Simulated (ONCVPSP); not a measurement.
# Pseudopotential generation for B: ONCV, LDA (Perdew-Wang 92)

Do these settings give a usable potential? It is generated, then checked for transferability, scattering, ghosts and hardness.

The numbers are computed with ONCVPSP 4.0.1.1 (patched build) (LDA (Perdew-Wang 92), scalar-relativistic, spin-unpolarised reference atom).

### 1 The atom and the settings

Typed settings, in words:

* element: boron (B, Z = 5)
* type: optimised norm-conserving Vanderbilt (ONCV)
* frozen core: none
* valence charge: 5
* reference configuration: 1s2 2s2 (charge +1)
* partial waves: 1s+2s: rc 0.55 bohr, ncon 5, nbas 8, qcut 27.8 1/bohr, 2 projectors; p scattering state at 0.36 Ha: rc 0.50 bohr, ncon 3, nbas 6, qcut 13.4 1/bohr, 2 projectors, debl 1.3 Ha; d scattering state at 0.25 Ha: rc 0.50 bohr, ncon 4, nbas 7, qcut 22.9 1/bohr, local
* local potential: the d channel
* core correction: not asked for

An earlier all-electron run gives the scale for the radii.

All-electron outer shells of the reference configuration (LDA (PZ), scalar-relativistic, ld1.x):

```tsv
shell	level (eV)	outermost node (bohr)	outermost maximum (bohr)
1s	-191.72	–	0.21
2s	-19.42	0.46	1.44
2p	-13.46	–	1.39
```

### 2 Generating the potential

Contents of B.dat:

```
# ATOM AND REFERENCE CONFIGURATION
# atsym  z   nc   nv     iexc    psfile
  B 5.00    0    2  -001012      upf
#
#   n    l    f
    1    0    2.00
    2    0    2.00
#
# PSEUDOPOTENTIAL AND OPTIMIZATION
# lmax
    2
#
#   l,   rc,      ep,       ncon, nbas, qcut
    0    0.55    0.00    5    8   27.80
    1    0.50    0.36    3    6   13.40
    2    0.50    0.25    4    7   22.90
#
# LOCAL POTENTIAL
# lloc, lpopt,  rc(5),   dvloc0
    2    5    0.50    0.00
#
# VANDERBILT-KLEINMAN-BYLANDER PROJECTORs
# l, nproj, debl
    0    2    2.10
    1    2    1.30
    2    0    3.80
#
# MODEL CORE CHARGE
# icmod, fcfact, rcfact
    0    0.00    0.00
#
# LOG DERIVATIVE ANALYSIS
# epsh1, epsh2, depsh
   -9.00    5.00    0.04
#
# OUTPUT GRID
# rlmax, drl
    6.00    0.01
#
# TEST CONFIGURATIONS
# ncnf
    4
# nvcnf
#   n    l    f
    3
    1    0    2.00
    2    0    2.00
    2    1    1.00
#
    2
    1    0    2.00
    2    0    1.00
#
    2
    1    0    2.00
    2    0    0.00
#
    3
    1    0    2.00
    2    0    1.00
    2    1    2.00
#
```

Command:

```sh
$ oncvpsp.x < B.dat > B.out
```

The output, B.out (without the consistency checks and plot data):

```text
ONCVPSP  (Optimized Norm-Conservinng Vanderbilt PSeudopotential)
scalar-relativistic version 4.0.1.1, modified

#   n    l    f        energy (Ha)
    1    0    2.00    -7.0458195E+00
    2    0    2.00    -7.1333637E-01

Reference configufation results
  iterations    24
  all-electron total energy (Ha)   -2.40448129D+01

Begin loop to  construct optimized pseudo wave functions
and semi-local pseudopoentials for all angular momenta

Calculating optimized projector #   1

 for l=   0

    Fraction of norm inside rc  0.869538
    Optimizing pswf for qcut=  27.81 a_B^-1,  ecut= 386.59 Ha
    Residual kinetic energy error=  8.97D-08 Ha

    Energy error per electron        Cutoff
         Ha          eV             Ha
         0.01000     0.27211      190.34
         0.00100     0.02721      244.26
         0.00010     0.00272      290.19
         0.00001     0.00027      327.41

Calculating optimized projector #   2

 for l=   0

    Fraction of norm inside rc  0.027421
    Optimizing pswf for qcut=  27.81 a_B^-1,  ecut= 386.59 Ha
    Residual kinetic energy error=  3.92D-08 Ha

    Energy error per electron        Cutoff
         Ha          eV             Ha
         0.01000     0.27211      121.97
         0.00100     0.02721      189.78
         0.00010     0.00272      249.05
         0.00001     0.00027      300.38

   Wellstate for l =  1  n =  3
     eigenvalue =   0.3600
     asymptotic potential =   0.8600
     half-point radius =  3.6870

   Wellstate for l =  1  n =  3
     eigenvalue =   1.6600
     asymptotic potential =   2.1600
     half-point radius =  1.8711

Calculating optimized projector #   1

 for l=   1

    Fraction of norm inside rc  0.014797
    Optimizing pswf for qcut=  13.38 a_B^-1,  ecut=  89.47 Ha
    Residual kinetic energy error=  9.91D-05 Ha

    Energy error per electron        Cutoff
         Ha          eV             Ha
         0.01000     0.27211       23.00
         0.00100     0.02721       53.51
         0.00010     0.00272       89.34
         0.00001     0.00027      363.19

Calculating optimized projector #   2

 for l=   1

    Fraction of norm inside rc  0.025656
    Optimizing pswf for qcut=  13.38 a_B^-1,  ecut=  89.47 Ha
    Residual kinetic energy error=  1.89D-04 Ha

    Energy error per electron        Cutoff
         Ha          eV             Ha
         0.01000     0.27211       31.61
         0.00100     0.02721       64.51
         0.00010     0.00272       99.77
         0.00001     0.00027      484.72

   Wellstate for l =  2  n =  3
     eigenvalue =   0.2500
     asymptotic potential =   0.7500
     half-point radius =  3.8965

Calculating optimized projector #   1

 for l=   2

    Fraction of norm inside rc  0.000135
    Optimizing pswf for qcut=  22.91 a_B^-1,  ecut= 262.38 Ha
    Residual kinetic energy error=  4.41D-10 Ha

    Energy error per electron        Cutoff
         Ha          eV             Ha
         0.01000     0.27211        3.81
         0.00100     0.02721        8.87
         0.00010     0.00272       20.51
         0.00001     0.00027       44.03

Construct Vanderbilt / Kleinmman-Bylander projectors

B matrix Hermiticity error, ll=   0
   1   2    5.2541E-04

  Orthonormal projector coefficients -2.0584E+01 -4.8261E+00

B matrix Hermiticity error, ll=   1
   1   2   -1.0537E-05

  Orthonormal projector coefficients -2.4758E+02 -7.5768E+00

Pseudoatom total energy  -23.946883

Diagnostic tests using Vanderbilt-Kleinman-Bylander pseudopotentials
  1 or more projectors used as specified by nproj input data

   l    rcore       rmatch      e in        delta e   norm test  slope test

   0   0.5513508   0.5680910  -7.0458195  -0.0000657   1.0001751   1.0001781
   0   0.5513508   0.5680910  -0.7133364   0.0000194   1.0000750   1.0000870

   1   0.5010261   0.5162383   0.3600000  -0.0004985   1.0002291   1.0002291
   1   0.5010261   0.5162383   1.6600000  -0.0005686   1.0002526   1.0002526

   2   0.5010261   0.5162383   0.2500000   0.0002169   1.0000021   1.0000021

 Testing for bound ghosts
   n   l    E NL Schr. Eq   E Basis Diag.   E Cutoff

   1   0       -7.045885       -7.043602    863.22
   2   0       -0.713317        0.995121    863.22

   2   1       -0.494461        1.104943    604.48

 Testing for highly-localized positive-energy ghosts
       l    <radius>/rc     E Basis Diag.   E Cutoff

       1        0.767822      226.008207    604.48  WARNING - GHOST(+)

Test configuration 0

   n   l     f        eae           eps        diff
   1   0  2.0000   -7.04581955   -7.04588530   -6.57D-05
   2   0  2.0000   -0.71333637   -0.71331700    1.94D-05

    Total energies and differences
      AE_ref= -2.40448129D+01  AE_tst= -2.40448129D+01  dif=  0.00D+00
      PS_ref= -2.39468827D+01  PS_tst= -2.39468827D+01  dif= -3.20D-14
      PSP excitation error=  3.20D-14

Test configuration 1

   n   l     f        eae           eps        diff
   1   0  2.0000   -6.56600070   -6.56550703    4.94D-04
   2   0  2.0000   -0.34484330   -0.34481761    2.57D-05
   2   1  1.0000   -0.13653230   -0.13653283   -5.32D-07

    Total energies and differences
      AE_ref= -2.40448129D+01  AE_tst= -2.43506168D+01  dif= -3.06D-01
      PS_ref= -2.39468827D+01  PS_tst= -2.42526831D+01  dif= -3.06D-01
      PSP excitation error= -3.60D-06

Test configuration 2

   n   l     f        eae           eps        diff
   1   0  2.0000   -7.68536116   -7.68423782    1.12D-03
   2   0  1.0000   -1.15148323   -1.15139541    8.78D-05

    Total energies and differences
      AE_ref= -2.40448129D+01  AE_tst= -2.31151283D+01  dif=  9.30D-01
      PS_ref= -2.39468827D+01  PS_tst= -2.30172376D+01  dif=  9.30D-01
      PSP excitation error=  3.94D-05

Test configuration 3

   n   l     f        eae           eps        diff
   1   0  2.0000   -8.42269721   -8.41975484    2.94D-03

    Total energies and differences
      AE_ref= -2.40448129D+01  AE_tst= -2.17490985D+01  dif=  2.30D+00
      PS_ref= -2.39468827D+01  PS_tst= -2.16513569D+01  dif=  2.30D+00
      PSP excitation error=  1.89D-04

Test configuration 4

   n   l     f        eae           eps        diff
   1   0  2.0000   -6.60349646   -6.60168134    1.82D-03
   2   0  1.0000   -0.36184602   -0.36176477    8.12D-05
   2   1  2.0000   -0.15235902   -0.15236523   -6.20D-06

    Total energies and differences
      AE_ref= -2.40448129D+01  AE_tst= -2.41417005D+01  dif= -9.69D-02
      PS_ref= -2.39468827D+01  PS_tst= -2.40438218D+01  dif= -9.69D-02
      PSP excitation error=  5.14D-05
```

It took 4.5 s on 1 thread of Neoverse-N1, shared host.

All-electron and pseudo partial waves u(r) = r·R(r), from the program's wave files:

| r (bohr) | 1s AE | 1s PS |
| --- | --- | --- |
| 0.028 | 0.5016 | 0.3678 |
| 0.055 | 0.8623 | 0.7002 |
| 0.083 | 1.1351 | 1.0033 |
| 0.110 | 1.3186 | 1.2409 |
| 0.138 | 1.4445 | 1.4239 |
| 0.165 | 1.5180 | 1.5406 |
| 0.193 | 1.5537 | 1.6027 |
| 0.220 | 1.5594 | 1.6175 |
| 0.248 | 1.5417 | 1.5965 |
| 0.275 | 1.5077 | 1.5522 |
| 0.303 | 1.4595 | 1.4910 |
| 0.330 | 1.4041 | 1.4241 |
| 0.358 | 1.3403 | 1.3512 |
| 0.385 | 1.2750 | 1.2801 |
| 0.413 | 1.2050 | 1.2070 |
| 0.440 | 1.1369 | 1.1374 |
| 0.468 | 1.0667 | 1.0666 |
| 0.495 | 1.0001 | 0.9999 |
| 0.523 | 0.9330 | 0.9329 |
| 0.550 | 0.8707 | 0.8705 |
| 0.578 | 0.8086 | 0.8085 |
| 0.605 | 0.7517 | 0.7516 |
| 0.633 | 0.6957 | 0.6955 |
| 0.660 | 0.6447 | 0.6446 |
| 0.688 | 0.5950 | 0.5949 |
| 0.715 | 0.5500 | 0.5499 |

### 3 Transferability, from the output's test configurations

Energies count from the reference configuration 1s2 2s2; the error is all-electron less pseudo.

| valence configuration | charge | ΔE all-electron (eV) | error AE − PS (meV) |
| --- | --- | --- | --- |
| 1s2 2s2 2p1 | 0 | -8.321 | -0.1 |
| 1s2 2s1 | +2 | 25.298 | +1.1 |
| 1s2 2s0 | +3 | 62.470 | +5.1 |
| 1s2 2s1 2p2 | 0 | -2.636 | +1.4 |

### 4 Scattering by logarithmic derivatives

Taken from the files of the generation run. The phase is arctan(r·R′/R) of the radial function R, unwrapped, with energies in Ha. A pole is an energy at which the radial function vanishes at the test radius. The pseudo phase is shifted by a multiple of π to meet the all-electron one at the reference energy. Levels narrower than the energy grid can be missing from the poles. The last column is the largest difference on the grid between −0.5 and +0.5 Ha.

```tsv
channel	radius (bohr)	reference (Ha)	poles AE	poles PS	window around the reference with phases within 0.05 rad (Ha)	largest difference near zero (rad)
s	0.56	-0.71	-3.90	-3.90	the whole range	0.000
p	0.51	0.36	none	none	the whole range	0.000
d	0.51	0.25	none	none	the whole range	0.000
```

Phases (rad) along the scan:

| E (Ha) | p AE | p PS | d AE | d PS |
| --- | --- | --- | --- | --- |
| -8.96 | 0.845 | 0.845 | 1.135 | 1.135 |
| -8.24 | 0.810 | 0.810 | 1.125 | 1.125 |
| -7.52 | 0.771 | 0.771 | 1.115 | 1.115 |
| -6.80 | 0.728 | 0.728 | 1.105 | 1.105 |
| -6.08 | 0.680 | 0.680 | 1.093 | 1.093 |
| -5.36 | 0.627 | 0.627 | 1.081 | 1.081 |
| -4.64 | 0.567 | 0.567 | 1.069 | 1.069 |
| -3.92 | 0.501 | 0.501 | 1.055 | 1.055 |
| -3.20 | 0.427 | 0.427 | 1.041 | 1.041 |
| -2.48 | 0.346 | 0.346 | 1.026 | 1.026 |
| -1.76 | 0.256 | 0.256 | 1.009 | 1.009 |
| -1.04 | 0.159 | 0.159 | 0.992 | 0.992 |
| -0.32 | 0.055 | 0.055 | 0.973 | 0.973 |
| 0.40 | -0.054 | -0.054 | 0.953 | 0.953 |
| 1.12 | -0.166 | -0.166 | 0.931 | 0.931 |
| 1.84 | -0.278 | -0.278 | 0.908 | 0.908 |
| 2.56 | -0.387 | -0.388 | 0.883 | 0.883 |
| 3.28 | -0.492 | -0.492 | 0.855 | 0.855 |
| 4.00 | -0.590 | -0.591 | 0.826 | 0.826 |
| 4.72 | -0.681 | -0.681 | 0.793 | 0.793 |

### 5 Convergence and ghost test

From the same output: the cutoffs (Ha) at which the residual kinetic energy of the hardest occupied pseudo-wave falls to 1 and 0.1 mHa per electron are 244 Ha and 290 Ha.

The program's own ghost test: no bound ghost flagged; GHOST(+) flagged for p at 6150.0 eV.

Cutoff (Ha) at which the first wave of each channel reaches a given error (Ha per electron):

| error | s | p | d |
| --- | --- | --- | --- |
| 1.0e-02 | 190.3 | 23.0 | 3.8 |
| 3.2e-03 | 218.7 | 37.0 | 5.8 |
| 1.0e-03 | 244.3 | 53.5 | 8.9 |
| 3.2e-04 | 268.4 | 71.0 | 13.5 |
| 1.0e-04 | 290.2 | 89.3 | 20.5 |
| 3.2e-05 | 310.8 | 169.7 | 30.6 |
| 1.0e-05 | 327.4 | 363.2 | 44.0 |

### 6 Summary of results

| quantity | value |
| --- | --- |
| cutoffs for 1 and 0.1 mHa per electron, occupied waves | 244 Ha and 290 Ha |
| bound ghosts | none found |
| GHOST(+) flags | p at 6150 eV |
| largest test error (AE − PS) | +5.1 meV, for 1s2 2s0 |
| largest phase difference near zero energy, channels read | 0.000 rad |

In words: The worst unpolarised test, 1s2 2s0, is off by 5.1 meV on 62.5 eV; by total energies transferability rates as good. The potential is very hard: the looser tolerance needs 244 Ha. At the looser tolerance the 1s wave is the slowest; 2s needs 190 Ha. No bound ghost shows below the valence levels. Near zero energy the phases of the channels with partial waves agree within 0.001 rad. The program also flags highly localised states, GHOST(+) (p). All of this concerns the isolated atom, not yet a solid.
